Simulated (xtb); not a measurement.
# GePH3Cl− (SMILES [PH2][GeH-][Cl]): GFN-FF (ALPB cs2, hydrogen mass 2 u, md dump 10 fs, md scc accuracy 2, md temperature 100 K)

Wanted: an optimisation and a trajectory of GePH3Cl−. 

The calculation is run with xtb 6.7.1.

3 further runs of the same task are left out: 1 for a known fault of the program, 2 set aside as unsound or not needed.

## (1) The system as given

GePH3Cl−: 6 atoms, total charge -1, spin state singlet. As SMILES, `[PH2][GeH-][Cl]`. Geometry: a GFN2-xTB relaxation, a rough one for these elements and not checked as a minimum. This is one conformer, not always the lowest. The run starts from this shape.

Bond lengths: P1–Ge2 2.424 Å, Ge2–Cl3 2.303 Å, P1–H4 1.382 Å, P1–H5 1.370 Å, Ge2–H6 1.695 Å. Angles: P1–Ge2–Cl3 99.8°, P1–Ge2–H6 87.6°, Cl3–Ge2–H6 92.5°, Ge2–P1–H4 93.8°, Ge2–P1–H5 95.6°, H4–P1–H5 91.3°.

## (2) An optimisation and a trajectory at GFN-FF (ALPB cs2, hydrogen mass 2 u, md dump 10 fs, md scc accuracy 2, md temperature 100 K)

Contents of xcontrol:

```
$md
   temp=100
   time=0.2
   step=2
   dump=10
   hmass=2
   shake=0
   sccacc=2
$end
```

Contents of geo.gen:

```
6 C
 P Ge Cl H
   1  1     -0.27908000      0.00550000     -1.35753000
   2  2      0.68028000     -0.99062000      0.63314000
   3  3     -0.21077000      0.40231000      2.23580000
   4  4     -1.51472000     -0.58565000     -1.17046000
   5  4     -0.70134000      1.15448000     -0.74155000
   6  4      2.02562000      0.01398000      0.40060000
```

Command:

```bash
$ xtb geo.gen --omd -I xcontrol --gff --alpb cs2 -c -1 -P 1 > out.txt 2> xtb.err
```

Log:

```text
* xtb version 6.7.1
[...]
      * Solvation model:               ALPB
        Solvent                        cs2
[...]
        Solvent mass                       7.6140E+01 g/mol
[...]
   *** GEOMETRY OPTIMIZATION CONVERGED AFTER 7 ITERATIONS ***
[...]
         ::                     SUMMARY                     ::
         :::::::::::::::::::::::::::::::::::::::::::::::::::::
         :: total energy              -1.524887962772 Eh    ::
         :: total w/o Gsolv           -1.461233902338 Eh    ::
         :: total w/o Gsasa/hb        -1.518771951799 Eh    ::
         :: gradient norm              0.002745662072 Eh/a0 ::
         ::.................................................::
         :: bond energy               -0.380697591155 Eh    ::
         :: angle energy               0.002828752283 Eh    ::
         :: torsion energy             0.000285387526 Eh    ::
         :: repulsion energy           0.019305995200 Eh    ::
         :: electrostat energy        -1.099087968709 Eh    ::
         :: dispersion energy         -0.003587015633 Eh    ::
         :: HB energy                 -0.000002126573 Eh    ::
         :: XB energy                  0.000000000000 Eh    ::
         :: bonded atm energy         -0.000279335277 Eh    ::
         :: external energy            0.000000000000 Eh    ::
[...]
molecular dipole:
                 x           y           z       tot (Debye)
 q only:        0.205      -0.568      -1.221       3.464
           -------------------------------------------------
          |                Geometry Summary                 |
[...]
          | TOTAL ENERGY               -1.524887962772 Eh   |
          | GRADIENT NORM               0.002745662072 Eh/α |
           -------------------------------------------------
           -------------------------------------------------
[...]
[WARNING] Runtime exception occurred
-1- gfnff_setup: Could not read topology file.
########################################################################
[...]
```

Standard error:

```text
normal termination of xtb
```

Wall time 0.043 s (1 thread of Intel Xeon Platinum 8259CL at 2.50GHz (Skylake/Cascade Lake), shared host).

## (3) Results

Level: GFN-FF (ALPB cs2, hydrogen mass 2 u, md dump 10 fs, md scc accuracy 2, md temperature 100 K).

| quantity | value |
| --- | --- |
| potential energy of the last frame | -1.52231 Eh |
